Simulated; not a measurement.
# RbRe: one candidate structure, part 2 of 4

Aim: relax RbRe from this start, cinnabar type (P3_221, No. 154), and see where it ends.

DFT PBE, scalar-relativistic, plane waves, PAW. The steps go on from the part before.

### Step 3. Rough relaxation on the coarse mesh

File input.yaml:

```yaml
crystal:
  lattice:
    - [4.4063082775, 0.0, 0.0]
    - [-2.2031541388, 3.8159749052, 0.0]
    - [0.0, 0.0, 10.0946400128]
  atoms:
    - { symbol: Rb, position: [0.7198, 0.0, 0.6666666667] }
    - { symbol: Rb, position: [0.0, 0.7198, 0.3333333333] }
    - { symbol: Rb, position: [0.2802, 0.2802, 0.0] }
    - { symbol: Re, position: [0.4889, 0.0, 0.1666666667] }
    - { symbol: Re, position: [0.0, 0.4889, 0.8333333333] }
    - { symbol: Re, position: [0.5111, 0.5111, 0.5] }
basis:
  ecutwfc: 420
kpoints:
  mp_grid: { grid: [6, 6, 2] }
hamiltonian:
  xc: pbe
scf:
  occupations: { method: gaussian, width: 0.1 }
  lower_state_search: "off"
output:
  forces: true
  stress: true
  eigenvalues: true
relax:
  adjacent_minimum: "off"
  f_tol: 0.04
  max_steps: 70
  cell: { stress_tol: 0.4 }
```

On the command line:

```
dft run input.yaml --threads 1 --pin off --max-ram 2560MiB --backend cpu --events-out ev --progress --plain --runs-dir out
```

The log of the run:

```text
Warning: RAYON_NUM_THREADS=1 ignored (pool sized by the plan → 1); use --threads N
Engine: dft, aarch64-unknown-linux-gnu
Pseudopotentials: kind: paw
Pseudopotential: Rb, paw, valence charge 9, recommended cutoff 420 eV (normal), Rb.paw
Pseudopotential: Re, paw, valence charge 15, recommended cutoff 420 eV (normal), Re.paw
Functional definition: PBE
  parameter kappa = 0.804
  parameter beta = 0.06672455060314922
  exchange = pbe_x(kappa = kappa, mu = beta*pi^2/3)
  correlation = pbe_c(beta = beta)
Crystal: 6 atoms, lattice volume = 169.735 Å³
Basis set: ecut = 420 eV, 3363 PW (Γ), exchange–correlation on 60×60×144 points (8 copies of the dense FFT grid, shifted against one another)
Bands: 44, of which v1, the nominal top of the filled ones, is band 36 counted from 1 (35 counted from 0)
Symmetry: 6 space group operations
Space group: P3221 (ITA 154), of the structure as read, at distance tolerance 5.5e-5 Å
k-points: 14 of 72 (time reversal used)
Non-local potential: Rb, projectors of the file, l = 0: 3, l = 1: 2, l = 2: 2
Non-local potential: Re, projectors of the file, l = 0: 3, l = 1: 2, l = 2: 2, l = 3: 1
PAW form: soft (Blöchl's): semilocal exchange-correlation on the pseudo side does not see the compensation charge
PAW one-centre angular grid: Rb, 110 points (default); XC on 64 Gauss nodes
PAW one-centre angular grid: Re, 590 points (default); XC on 64 Gauss nodes
Initial density: superposition of atomic densities (neutral atoms: chi_scale 0, normalization atom), corrected by the library's trained network
Initial wavefunctions: pseudopotential atomic-orbital guess
Functional: x = pbe(κ = 0.804, μ = 0.2195149727645171), c = pbe(β = 0.06672455060314922)
SCF iter   1: F=—  HF=-42380.794581 eV  |F-HF|=—  |Δ(HF+E_count)|=         —  Δρ=3.17e-2  dr2=2.54e0  ethr=1.77e-3  ⟨swp⟩=7.0  Hψ=2594  notcnv=0
preconditioner: auto → Kerker (q_TF=auto, 2.365 Å⁻¹)  [metal: Δε(μ)=0.026 eV  Ē_g=6.633 eV  σ=0.100 eV  W_gap=0.15  n_scr=36 (ndim 8)  ℏωp=18.5 eV  f_vac=0.000  D(μ)=18.55/eV (n_scr^D=248)]
SCF iter   2: F=—  HF=-42380.330436 eV  |F-HF|=—  |Δ(HF+E_count)|=   4.64e-1  Δρ=1.36e-2  dr2=5.66e-1  ethr=1.77e-3  ⟨swp⟩=2.2  Hψ=920  notcnv=0  defer=12
SCF iter   3: F=—  HF=-42380.204453 eV  |F-HF|=—  |Δ(HF+E_count)|=   1.26e-1  Δρ=3.32e-3  dr2=3.55e-2  ethr=7.87e-4  ⟨swp⟩=2.0  Hψ=861  notcnv=0  defer=12
SCF iter   4: F=—  HF=-42380.196140 eV  |F-HF|=—  |Δ(HF+E_count)|=   8.31e-3  Δρ=1.41e-3  dr2=4.22e-3  ethr=4.93e-5  ⟨swp⟩=2.1  Hψ=824  notcnv=0  defer=12
SCF iter   5: F=—  HF=-42380.195696 eV  |F-HF|=—  |Δ(HF+E_count)|=   4.44e-4  Δρ=5.73e-4  dr2=4.47e-4  ethr=5.86e-6  ⟨swp⟩=2.1  Hψ=905  notcnv=0  defer=12
SCF iter   6: F=—  HF=-42380.195709 eV  |F-HF|=—  |Δ(HF+E_count)|=   1.35e-5  Δρ=3.36e-4  dr2=1.44e-4  ethr=6.20e-7  ⟨swp⟩=2.2  Hψ=1122  notcnv=0  defer=12
SCF iter   7: F=—  HF=-42380.195695 eV  |F-HF|=—  |Δ(HF+E_count)|=   1.44e-5  Δρ=6.70e-5  dr2=7.69e-6  ethr=2.00e-7  ⟨swp⟩=1.0  Hψ=604  notcnv=0  defer=12
SCF iter   8: F=—  HF=-42380.195722 eV  |F-HF|=—  |Δ(HF+E_count)|=   2.67e-5  Δρ=2.62e-5  dr2=8.94e-7  ethr=1.07e-8  ⟨swp⟩=2.0  Hψ=791  notcnv=0  defer=12
SCF iter   9: F=—  HF=-42380.195722 eV  |F-HF|=—  |Δ(HF+E_count)|=   1.51e-7  Δρ=1.14e-5  dr2=1.82e-7  ethr=1.24e-9  ⟨swp⟩=2.9  Hψ=1146  notcnv=0  defer=12
SCF iter  10: F=-42380.195722 eV  HF=-42380.195722 eV  |F-HF|=3.86e-9  |Δ(HF+E_count)|=   4.05e-9  Δρ=4.27e-6  dr2=2.49e-8  ethr=1.39e-10  ⟨swp⟩=9.2  Hψ=2245  notcnv=0
SCF 1 converged in 10 iterations: F = -42380.195722 eV  dr2 = 2.49e-8
relax step   1: F+E_penalty+E_count = -42380.19572187 eV  Δ(F+E_penalty+E_count) = +0.000e0 eV  max|allowed force component| = 1.549e0 eV/Å  Δτ_max = 0.0000 Å  P = +6.153 GPa  Ω = 169.735 Å³  (10 SCF iters, dr2 threshold 1.00e-7 eV, accepted)
Crystal: 6 atoms, lattice volume = 183.736 Å³
Basis set: ecut = 420 eV, 3627 PW (Γ), exchange–correlation on 60×60×144 points (8 copies of the dense FFT grid, shifted against one another)
Initial density: handed on by an earlier stage of this run
Initial wavefunctions: those handed on with the density
iter 1 solved again at ethr=3.57e-4 eV; its pass at ethr=3.10e-3 eV (dr2=2.57e-1 eV) is discarded
SCF iter   1: F=—  HF=-42381.557828 eV  |F-HF|=—  |Δ(HF+E_count)|=         —  Δρ=1.61e-2  dr2=2.56e-1  ethr=3.57e-4  ⟨swp⟩=1.0  Hψ=3247  notcnv=0
preconditioner: auto → Kerker (q_TF=auto, 2.334 Å⁻¹)  [metal: Δε(μ)=0.010 eV  Ē_g=6.059 eV  σ=0.100 eV  W_gap=0.05  n_scr=36 (ndim 8)  ℏωp=17.8 eV  f_vac=0.000  D(μ)=23.92/eV (n_scr^D=350)]
SCF iter   2: F=—  HF=-42381.511405 eV  |F-HF|=—  |Δ(HF+E_count)|=   4.64e-2  Δρ=7.58e-3  dr2=5.62e-2  ethr=3.56e-4  ⟨swp⟩=1.0  Hψ=616  notcnv=0
SCF iter   3: F=—  HF=-42381.502181 eV  |F-HF|=—  |Δ(HF+E_count)|=   9.22e-3  Δρ=2.65e-3  dr2=9.55e-3  ethr=7.81e-5  ⟨swp⟩=2.0  Hψ=1074  notcnv=0
SCF iter   4: F=—  HF=-42381.501483 eV  |F-HF|=—  |Δ(HF+E_count)|=   6.98e-4  Δρ=6.97e-4  dr2=1.08e-3  ethr=1.33e-5  ⟨swp⟩=2.0  Hψ=998  notcnv=0
SCF iter   5: F=—  HF=-42381.501740 eV  |F-HF|=—  |Δ(HF+E_count)|=   2.57e-4  Δρ=4.90e-4  dr2=3.37e-4  ethr=1.50e-6  ⟨swp⟩=2.7  Hψ=1009  notcnv=0
SCF iter   6: F=—  HF=-42381.501731 eV  |F-HF|=—  |Δ(HF+E_count)|=   9.13e-6  Δρ=1.33e-4  dr2=3.28e-5  ethr=4.68e-7  ⟨swp⟩=1.0  Hψ=616  notcnv=0
SCF iter   7: F=—  HF=-42381.501744 eV  |F-HF|=—  |Δ(HF+E_count)|=   1.36e-5  Δρ=3.44e-5  dr2=2.93e-6  ethr=4.56e-8  ⟨swp⟩=2.9  Hψ=984  notcnv=0
SCF iter   8: F=-42381.501746 eV  HF=-42381.501746 eV  |F-HF|=7.88e-8  |Δ(HF+E_count)|=   1.72e-6  Δρ=1.48e-5  dr2=3.81e-7  ethr=8.33e-10  ⟨swp⟩=6.1  Hψ=2449  notcnv=0
SCF 2 converged in 8 iterations: F = -42381.501746 eV  dr2 = 3.81e-7
relax step   2: F+E_penalty+E_count = -42381.50174583 eV  Δ(F+E_penalty+E_count) = -1.306e0 eV  max|allowed force component| = 8.122e-1 eV/Å  Δτ_max = 0.1884 Å  P = +1.841 GPa  Ω = 183.736 Å³  energy of the carried Pulay correction = -2.740e-3 eV  (8 SCF iters, dr2 threshold 6.00e-7 eV, accepted)
Crystal: 6 atoms, lattice volume = 188.062 Å³
Basis set: ecut = 420 eV, 3619 PW (Γ), exchange–correlation on 60×60×144 points (8 copies of the dense FFT grid, shifted against one another)
iter 1 solved again at ethr=2.57e-4 eV; its pass at ethr=3.10e-3 eV (dr2=1.85e-1 eV) is discarded
SCF iter   1: F=—  HF=-42382.475465 eV  |F-HF|=—  |Δ(HF+E_count)|=         —  Δρ=1.36e-2  dr2=1.84e-1  ethr=2.57e-4  ⟨swp⟩=1.0  Hψ=3288  notcnv=0
preconditioner: auto → Kerker (q_TF=auto, 2.325 Å⁻¹)  [metal: Δε(μ)=0.014 eV  Ē_g=5.928 eV  σ=0.100 eV  W_gap=0.08  n_scr=36 (ndim 8)  ℏωp=17.5 eV  f_vac=0.000  D(μ)=20.74/eV (n_scr^D=270)]
SCF iter   2: F=—  HF=-42382.442649 eV  |F-HF|=—  |Δ(HF+E_count)|=   3.28e-2  Δρ=6.19e-3  dr2=3.50e-2  ethr=2.56e-4  ⟨swp⟩=1.0  Hψ=616  notcnv=0
SCF iter   3: F=—  HF=-42382.438889 eV  |F-HF|=—  |Δ(HF+E_count)|=   3.76e-3  Δρ=2.37e-3  dr2=7.13e-3  ethr=4.86e-5  ⟨swp⟩=2.2  Hψ=1131  notcnv=0
SCF iter   4: F=—  HF=-42382.438947 eV  |F-HF|=—  |Δ(HF+E_count)|=   5.79e-5  Δρ=5.70e-4  dr2=7.57e-4  ethr=9.90e-6  ⟨swp⟩=2.0  Hψ=1043  notcnv=0
SCF iter   5: F=—  HF=-42382.439133 eV  |F-HF|=—  |Δ(HF+E_count)|=   1.86e-4  Δρ=2.75e-4  dr2=1.14e-4  ethr=1.05e-6  ⟨swp⟩=2.1  Hψ=808  notcnv=0
SCF iter   6: F=—  HF=-42382.439173 eV  |F-HF|=—  |Δ(HF+E_count)|=   4.03e-5  Δρ=1.34e-4  dr2=2.86e-5  ethr=1.58e-7  ⟨swp⟩=2.0  Hψ=1015  notcnv=0
SCF iter   7: F=—  HF=-42382.439176 eV  |F-HF|=—  |Δ(HF+E_count)|=   3.28e-6  Δρ=4.42e-5  dr2=3.90e-6  ethr=3.97e-8  ⟨swp⟩=1.0  Hψ=616  notcnv=0
SCF iter   8: F=—  HF=-42382.439177 eV  |F-HF|=—  |Δ(HF+E_count)|=   1.10e-6  Δρ=2.77e-5  dr2=1.16e-6  ethr=5.42e-9  ⟨swp⟩=2.5  Hψ=893  notcnv=0
SCF iter   9: F=-42382.439177 eV  HF=-42382.439177 eV  |F-HF|=1.48e-8  |Δ(HF+E_count)|=   5.31e-8  Δρ=4.26e-6  dr2=4.58e-8  ethr=8.33e-10  ⟨swp⟩=4.0  Hψ=1986  notcnv=0
SCF 3 converged in 9 iterations: F = -42382.439177 eV  dr2 = 4.58e-8
relax step   3: F+E_penalty+E_count = -42382.43917746 eV  Δ(F+E_penalty+E_count) = -9.374e-1 eV  max|allowed force component| = 2.337e-1 eV/Å  Δτ_max = 0.1655 Å  P = -0.132 GPa  Ω = 188.062 Å³  energy of the carried Pulay correction = -3.543e-3 eV  (9 SCF iters, dr2 threshold 6.00e-7 eV, accepted)
[... from here on, the SCF cycles and remarks between the steps are left out ...]
relax step   4: F+E_penalty+E_count = -42383.14022165 eV  Δ(F+E_penalty+E_count) = -7.010e-1 eV  max|allowed force component| = 3.145e-1 eV/Å  Δτ_max = 0.0587 Å  P = -1.031 GPa  Ω = 186.121 Å³  energy of the carried Pulay correction = -3.185e-3 eV  (7 SCF iters, dr2 threshold 6.00e-7 eV, accepted)
relax step   5: F+E_penalty+E_count = -42383.86148424 eV  Δ(F+E_penalty+E_count) = -7.213e-1 eV  max|allowed force component| = 3.557e-1 eV/Å  Δτ_max = 0.0356 Å  P = -1.736 GPa  Ω = 181.974 Å³  energy of the carried Pulay correction = -2.407e-3 eV  (7 SCF iters, dr2 threshold 6.00e-7 eV, accepted)
relax step   6: F+E_penalty+E_count = -42384.58605094 eV  Δ(F+E_penalty+E_count) = -7.246e-1 eV  max|allowed force component| = 5.115e-1 eV/Å  Δτ_max = 0.0269 Å  P = -2.183 GPa  Ω = 176.174 Å³  energy of the carried Pulay correction = -1.287e-3 eV  (7 SCF iters, dr2 threshold 6.00e-7 eV, accepted)
relax step   7: F+E_penalty+E_count = -42385.33836815 eV  Δ(F+E_penalty+E_count) = -7.523e-1 eV  max|allowed force component| = 5.077e-1 eV/Å  Δτ_max = 0.0342 Å  P = -1.978 GPa  Ω = 167.572 Å³  energy of the carried Pulay correction = +4.435e-4 eV  (7 SCF iters, dr2 threshold 6.00e-7 eV, accepted)
relax step   8: F+E_penalty+E_count = -42385.96863740 eV  Δ(F+E_penalty+E_count) = -6.303e-1 eV  max|allowed force component| = 3.656e-1 eV/Å  Δτ_max = 0.0563 Å  P = -0.947 GPa  Ω = 158.386 Å³  energy of the carried Pulay correction = +2.392e-3 eV  (7 SCF iters, dr2 threshold 6.00e-7 eV, accepted)
relax step   9: F+E_penalty+E_count = -42386.38293506 eV  Δ(F+E_penalty+E_count) = -4.143e-1 eV  max|allowed force component| = 1.468e-1 eV/Å  Δτ_max = 0.0708 Å  P = -1.016 GPa  Ω = 155.527 Å³  energy of the carried Pulay correction = +3.021e-3 eV  (7 SCF iters, dr2 threshold 6.00e-7 eV, accepted)
relax step  10: F+E_penalty+E_count = -42386.43174920 eV  Δ(F+E_penalty+E_count) = -4.881e-2 eV  max|allowed force component| = 1.420e-1 eV/Å  Δτ_max = 0.0501 Å  P = +0.361 GPa  Ω = 149.921 Å³  energy of the carried Pulay correction = +4.287e-3 eV  (7 SCF iters, dr2 threshold 6.00e-7 eV, accepted)
relax step  11: F+E_penalty+E_count = -42386.43692317 eV  Δ(F+E_penalty+E_count) = -5.174e-3 eV  max|allowed force component| = 1.322e-1 eV/Å  Δτ_max = 0.0148 Å  P = +0.231 GPa  Ω = 150.225 Å³  energy of the carried Pulay correction = +4.218e-3 eV  (6 SCF iters, dr2 threshold 6.00e-7 eV, accepted)
relax step  12: F+E_penalty+E_count = -42386.43643750 eV  Δ(F+E_penalty+E_count) = +4.857e-4 eV  max|allowed force component| = 1.437e-1 eV/Å  Δτ_max = 0.0301 Å  P = +0.398 GPa  Ω = 149.309 Å³  energy of the carried Pulay correction = +4.428e-3 eV  (6 SCF iters, dr2 threshold 6.00e-7 eV, rejected (line search))
relax step  13: F+E_penalty+E_count = -42386.44273589 eV  Δ(F+E_penalty+E_count) = -5.813e-3 eV  max|allowed force component| = 2.002e-3 eV/Å  Δτ_max = 0.0132 Å  P = +0.001 GPa  Ω = 150.814 Å³  energy of the carried Pulay correction = +4.083e-3 eV  (7 SCF iters, accepted)
relax step  14: F+E_penalty+E_count = -42386.55658547 eV  Δ(F+E_penalty+E_count) = -1.138e-1 eV  max|allowed force component| = 9.345e-4 eV/Å  Δτ_max = 0.0000 Å  P = +1.195 GPa  Ω = 150.814 Å³  stress off target by 1.77e0 GPa  SCF on the basis re-selected at this cell (its energy is not comparable with the rows above)  (6 SCF iters)
relax step  15: F+E_penalty+E_count = -42386.58783206 eV  Δ(F+E_penalty+E_count) = -3.125e-2 eV  max|allowed force component| = 4.214e-3 eV/Å  Δτ_max = 0.0131 Å  P = +0.253 GPa  Ω = 154.586 Å³  energy of the carried Pulay correction = -8.261e-4 eV  (6 SCF iters, dr2 threshold 6.00e-7 eV, accepted)
iter 1 solved again at ethr=3.78e-7 eV; its pass at ethr=3.10e-3 eV (dr2=2.72e-4 eV) is discarded
SCF iter   1: F=—  HF=-42386.588695 eV  |F-HF|=—  |Δ(HF+E_count)|=         —  Δρ=6.27e-5  dr2=7.66e-7  ethr=3.78e-7  ⟨swp⟩=3.1  Hψ=4060  notcnv=0
preconditioner: auto → Kerker (q_TF=auto, 2.402 Å⁻¹)  [metal: Δε(μ)=0.017 eV  Ē_g=6.585 eV  σ=0.100 eV  W_gap=0.10  n_scr=28 (ndim 8)  ℏωp=19.4 eV  f_vac=0.000  D(μ)=11.86/eV (n_scr^D=144)]
SCF iter   2: F=—  HF=-42386.588685 eV  |F-HF|=—  |Δ(HF+E_count)|=   9.38e-6  Δρ=3.21e-5  dr2=1.95e-7  ethr=1.06e-9  ⟨swp⟩=2.1  Hψ=1101  notcnv=0
SCF iter   3: F=—  HF=-42386.588687 eV  |F-HF|=—  |Δ(HF+E_count)|=   1.96e-6  Δρ=2.27e-6  dr2=7.93e-9  ethr=2.71e-10  ⟨swp⟩=2.0  Hψ=1101  notcnv=0
iter 4 did not close the SCF: its close was put off for the readings that it lacked (scf_convergence_deferred on its scf_iter line)
SCF iter   4: F=-42386.588687 eV  HF=-42386.588687 eV  |F-HF|=1.08e-9  |Δ(HF+E_count)|=   3.63e-9  Δρ=8.65e-7  dr2=2.62e-9  ethr=1.10e-11  ⟨swp⟩=1.5  Hψ=642  notcnv=0
iter 5 did not close the SCF: its close was put off for the readings that it lacked (scf_convergence_deferred on its scf_iter line)
SCF iter   5: F=-42386.588687 eV  HF=-42386.588687 eV  |F-HF|=8.73e-11  |Δ(HF+E_count)|=  6.55e-11  Δρ=3.07e-7  dr2=1.83e-10  ethr=3.64e-12  ⟨swp⟩=2.0  Hψ=887  notcnv=0
SCF iter   6: F=-42386.588687 eV  HF=-42386.588687 eV  |F-HF|=7.28e-12  |Δ(HF+E_count)|=  2.18e-11  Δρ=1.08e-7  dr2=2.27e-11  ethr=1.00e-12  ⟨swp⟩=2.0  Hψ=1622  notcnv=0
SCF 16 converged in 6 iterations: F = -42386.588687 eV  dr2 = 2.27e-11
relax step  16: F+E_penalty+E_count = -42386.58868710 eV  Δ(F+E_penalty+E_count) = -8.550e-4 eV  max|allowed force component| = 4.175e-3 eV/Å  Δτ_max = 0.0000 Å  P = +0.251 GPa  Ω = 154.586 Å³  stress off target by 3.57e-1 GPa  SCF on the basis re-selected at this cell (its energy is not comparable with the rows above)  (6 SCF iters)
basis re-selected at this cell: Δ(F+E_penalty+E_count) = -8.550e-4 eV, ΔP = -0.001 GPa vs the last step (what re-selecting the basis moved, of the pressure what is left beyond the Pulay correction that the steps carried, after the strain that the cell walked since its last selection, with what the two solves' SCF thresholds leave and, on support functions, any second-order correction that the steps lacked; it is no measure of the basis error at this ecutwfc). This SCF's stress stands 3.57e-1 GPa from its target on what of the cell is left free (relax.cell.stress_tol is 4.00e-1 GPa) and its largest allowed force component is 4.17e-3 eV/Å (relax.f_tol is 4.00e-2 eV/Å): within both
SCF converged after 6 iterations
Free energy (F): -42386.588687 eV
Harris-Foulkes:  -42386.588687 eV  (|F-HF|=7.28e-12)
Internal energy: -42386.529365 eV  (E = F + TS)
E sigma→0 (E₀):  -42386.559026 eV
Entropy (-TS):   -0.059322 eV (-9.887 meV/atom)
Fermi energy:    10.835311 eV
--- Per-component energies (eV) ---
  E_band       = -826.335124
  E_kinetic    = 2188.611616
  E_local      = -5493.645763  (includes V_loc(G=0)·N_el)
  E_nonlocal   = 688.465554
  E_hartree    = 1820.381472
  E_xc         = -1589.601395
  E_vxc        = -1305.679091  (∫ρ·V_xc dr)
  E_paw        = -33835.744762  (= ΣΔE_a)
  E_vpaw       = -544.850157  (= ΣTr[D̂ρ^β])
  E_aug_tail   = -0.000235  (compensation charges beyond the density's cutoff)
  E_ewald      = -6164.995852
  E_smearing   = -0.059322  (= −TS)
  E_closure    = -0.000000  (closes the sum)
  Σ components = -42386.588687   (vs F -42386.588687, Δ=0.00e0)
--- Forces (eV/Å), atoms counted from 1 ---
  atom   1  Rb    -0.00280104    -0.00000000     0.00000000
  atom   2  Rb     0.00140052    -0.00242577    -0.00000000
  atom   3  Rb     0.00140052     0.00242577     0.00000000
  atom   4  Re    -0.00417469    -0.00000000    -0.00000000
  atom   5  Re     0.00208734    -0.00361538     0.00000000
  atom   6  Re     0.00208734     0.00361538     0.00000000
  max |Σ_I F_I| component: 5.78e-17 eV/Å
--- Stress (GPa, compression-positive) ---
        0.357066      -0.000000       0.000000
       -0.000000       0.357066      -0.000000
        0.000000      -0.000000       0.040278
  P = ⅓ Tr σ = 0.2515 GPa (2.515 kbar)
--- Band table (eV; the first three rows and the last of 14) ---
  k-point 0: bands = ["-68.5380", "-68.5355", "-68.5355", "-30.5163", "-30.5163", "-30.5142", "-30.4243", "-30.4243", "-30.4052", "-30.4028", "-30.3873", "-30.3873", "-15.9833", "-15.7706", "-15.7706", "-0.9397", "-0.9397", "-0.4792", "-0.4691", "-0.1367", "-0.1367", "0.2125", "0.2941", "0.2941", "6.6075", "8.8639", "8.8639", "9.7519", "9.7519", "9.9417", "10.1362", "10.1781", "10.1781", "10.6943", "10.6943", "11.0899", "11.0899", "11.2425", "11.3107", "11.3107", "11.4262", "11.5464", "13.3212", "14.1286"]
  k-point 1: bands = ["-68.5371", "-68.5371", "-68.5347", "-30.5187", "-30.5138", "-30.5138", "-30.4297", "-30.4126", "-30.4126", "-30.3984", "-30.3984", "-30.3803", "-15.9058", "-15.9058", "-15.7086", "-0.9238", "-0.7840", "-0.7840", "-0.1693", "-0.1588", "-0.1588", "0.0544", "0.0544", "0.3679", "8.0909", "8.0909", "9.2694", "9.3725", "9.3725", "9.5825", "10.0351", "10.1492", "10.1492", "10.5739", "10.7660", "10.7660", "11.3724", "11.4125", "11.4125", "11.6094", "11.6094", "12.7661", "12.7661", "12.8655"]
  k-point 2: bands = ["-68.5378", "-68.5356", "-68.5355", "-30.5172", "-30.5164", "-30.5139", "-30.4245", "-30.4229", "-30.4059", "-30.4022", "-30.3885", "-30.3868", "-15.9706", "-15.7776", "-15.7736", "-0.9799", "-0.9460", "-0.5159", "-0.4106", "-0.1502", "-0.1028", "0.1630", "0.2801", "0.3180", "6.9617", "8.8409", "8.8496", "9.5560", "9.6663", "9.7356", "9.9262", "10.1793", "10.2632", "10.6180", "10.6829", "11.0202", "11.0921", "11.2425", "11.3070", "11.4741", "11.6870", "11.9083", "13.0869", "13.9989"]
  k-point 13: bands = ["-68.5371", "-68.5359", "-68.5359", "-30.5180", "-30.5165", "-30.5165", "-30.4206", "-30.4206", "-30.4107", "-30.3959", "-30.3903", "-30.3903", "-15.8762", "-15.8762", "-15.7546", "-1.2765", "-0.7833", "-0.7833", "-0.2824", "-0.2824", "0.0000", "0.2722", "0.2722", "0.3173", "8.6147", "9.0314", "9.0314", "9.3084", "9.5604", "9.5604", "10.1126", "10.1126", "10.3893", "10.3893", "10.5343", "10.5428", "10.9590", "10.9590", "11.1342", "11.8516", "11.9121", "11.9121", "12.3932", "13.5281"]
--- Relaxed structure (14 steps of the walk, 13 accepted, 2 SCFs on fresh bases) ---
  F+E_penalty+E_count = -42386.58868710 eV   max|allowed force component| = 4.175e-3 eV/Å   (the final SCF, on the basis selected at the relaxed cell)
  cell:  # Å, volume = 154.5863 Å³
    - [5.367637414903189, 3.5165480533425036e-11, 5.659697684694775e-17]
    - [-2.683818707482049, 4.648510359592411, -4.111483226262987e-17]
    - [1.2966094769233688e-16, -3.390388578201995e-17, 6.1954672361894545]
  atoms:
    - { symbol: Rb, position: [0.7189500502935023, 6.71636193228494e-20, 0.6666666666666666] }
    - { symbol: Rb, position: [4.867471516082166e-17, 0.7189500502935022, 0.3333333333333333] }
    - { symbol: Rb, position: [0.28104994970649755, 0.28104994970649755, -1.507643739737313e-20] }
    - { symbol: Re, position: [0.5466920359559202, 4.380516083005258e-18, 0.16666666666666666] }
    - { symbol: Re, position: [1.4944236351768306e-16, 0.5466920359559202, 0.8333333333333333] }
    - { symbol: Re, position: [0.4533079640440797, 0.45330796404407964, 0.49999999999999994] }
```

Wall time 2.7 min (1 thread of Arm Neoverse V2, shared host); peak memory 0.4 GiB.

Step by step:

| step | E - E(step 1) (eV/cell) | largest force component (eV/Å) | pressure (GPa) | volume (Å³) |
| --- | --- | --- | --- | --- |
| 1 | 0.0000 | 1.5492 | 6.15 | 169.73 |
| 2 | -1.3060 | 0.8122 | 1.84 | 183.74 |
| 3 | -2.2435 | 0.2337 | -0.13 | 188.06 |
| 4 | -2.9445 | 0.3145 | -1.03 | 186.12 |
| 5 | -3.6658 | 0.3557 | -1.74 | 181.97 |
| 6 | -4.3903 | 0.5115 | -2.18 | 176.17 |
| 7 | -5.1426 | 0.5077 | -1.98 | 167.57 |
| 8 | -5.7729 | 0.3656 | -0.95 | 158.39 |
| 9 | -6.1872 | 0.1468 | -1.02 | 155.53 |
| 10 | -6.2360 | 0.1420 | 0.36 | 149.92 |
| 11 | -6.2412 | 0.1322 | 0.23 | 150.22 |
| 12 | -6.2407 | 0.1437 | 0.40 | 149.31 |
| 13 | -6.2470 | 0.0020 | 0.00 | 150.81 |
| 14 | -6.3609 | 0.0009 | 1.20 | 150.81 |
| 15 | -6.3921 | 0.0042 | 0.25 | 154.59 |
| 16 | -6.3930 | 0.0042 | 0.25 | 154.59 |

Step 1 is the start. Steps 14, 16 each repeat the geometry before them on a plane-wave basis chosen anew, so the energy can jump there without any move. Step 12 was tried and not accepted.

|  | before | after | change |
| --- | --- | --- | --- |
| a (Å) | 4.406 | 5.368 | +21.8 % |
| b (Å) | 4.406 | 5.368 | +21.8 % |
| c (Å) | 10.095 | 6.195 | -38.6 % |
| volume (Å³/atom) | 28.29 | 25.76 | -8.9 % |
| shortest distance (Å) | 2.517 | 2.743 | +9.0 % |
| space group (0.01 Å) | P3_221 | P3_221 | same |

Forces and stress were held to the start's 6 operations: a distortion of lower symmetry was not tested.

[end of part 2 of 4]
